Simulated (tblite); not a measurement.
# C11H22O2: the cost of one run

Computed with tblite 0.8.0 (tight binding) and PySCF 2.14.0 (DFT, with response routines of our own); each step states its level. Atoms count from 0 throughout.

## (1) The starting structure

35 atoms, charge 0, multiplicity 1; geometry from: MMFF94s geometry.

Bonds of the start (Å): C0–C1 1.53, C0–H13 1.10, C0–H14 1.08, C0–H15 1.11, C10–H30 1.09, C10–H31 1.10, C10–O11 1.43, C12–H32 1.09, C12–H33 1.09, C12–H34 1.11, C1–C2 1.50, C1–H16 1.10, C1–H17 1.08, C2–C3 1.34, C2–H18 1.09, C3–C4 1.52, C3–H19 1.08, C4–C5 1.53, C4–H20 1.09, C4–H21 1.10, C5–C6 1.53, C5–H22 1.09, C5–O7 1.44, C6–H23 1.08 and more.

## (2) GFN2-xTB relaxation, conformer 1

Job settings and geometry (Å):

```
{"job": {"xc": "GFN2-xTB", "basis": "xTB", "kind": "relax"}, "charge": 0, "multiplicity": 1}
C     -4.798100    -1.281500    -0.270700
C     -4.525100     0.181300    -0.615600
C     -3.310700     0.298500    -1.495100
C     -2.123900     0.841600    -1.210100
C     -1.670300     1.431700     0.112900
C     -0.509800     0.636900     0.722500
C     -0.200700     1.168400     2.122600
O      0.658200     0.817400    -0.102500
C      1.593300    -0.264600     0.002600
C      2.756100     0.043700    -0.918800
C      3.785200    -1.081600    -0.943900
O      4.271000    -1.405800     0.361000
C      5.230200    -0.472200     0.854800
H     -4.978400    -1.869700    -1.178200
H     -3.973800    -1.721200     0.277100
H     -5.702400    -1.351400     0.371500
H     -4.406300     0.747200     0.325100
H     -5.386100     0.600200    -1.125800
H     -3.457100    -0.082500    -2.502200
H     -1.360700     0.846000    -1.980500
H     -2.497400     1.497300     0.825300
H     -1.349000     2.465500    -0.096900
H     -0.772300    -0.416400     0.792500
H      0.126400     2.200900     2.085900
H     -1.081000     1.107300     2.776100
H      0.594700     0.593200     2.603900
H      1.933400    -0.351000     1.036900
H      1.102700    -1.195000    -0.298200
H      2.392600     0.222900    -1.942300
H      3.225100     0.987400    -0.598100
H      3.326900    -1.986300    -1.339800
H      4.620500    -0.831700    -1.606600
H      5.600000    -0.834600     1.808400
H      4.789200     0.508900     1.004700
H      6.086300    -0.397600     0.154000
```

Command:

```
OMP_NUM_THREADS=1 python ens_run.py task.json out
```

This one command runs the whole study; its stages follow in the order run.

Q: Estimate the wall time of this first job on 1 thread of Arm Neoverse V1, shared host.

About 3.1 s.
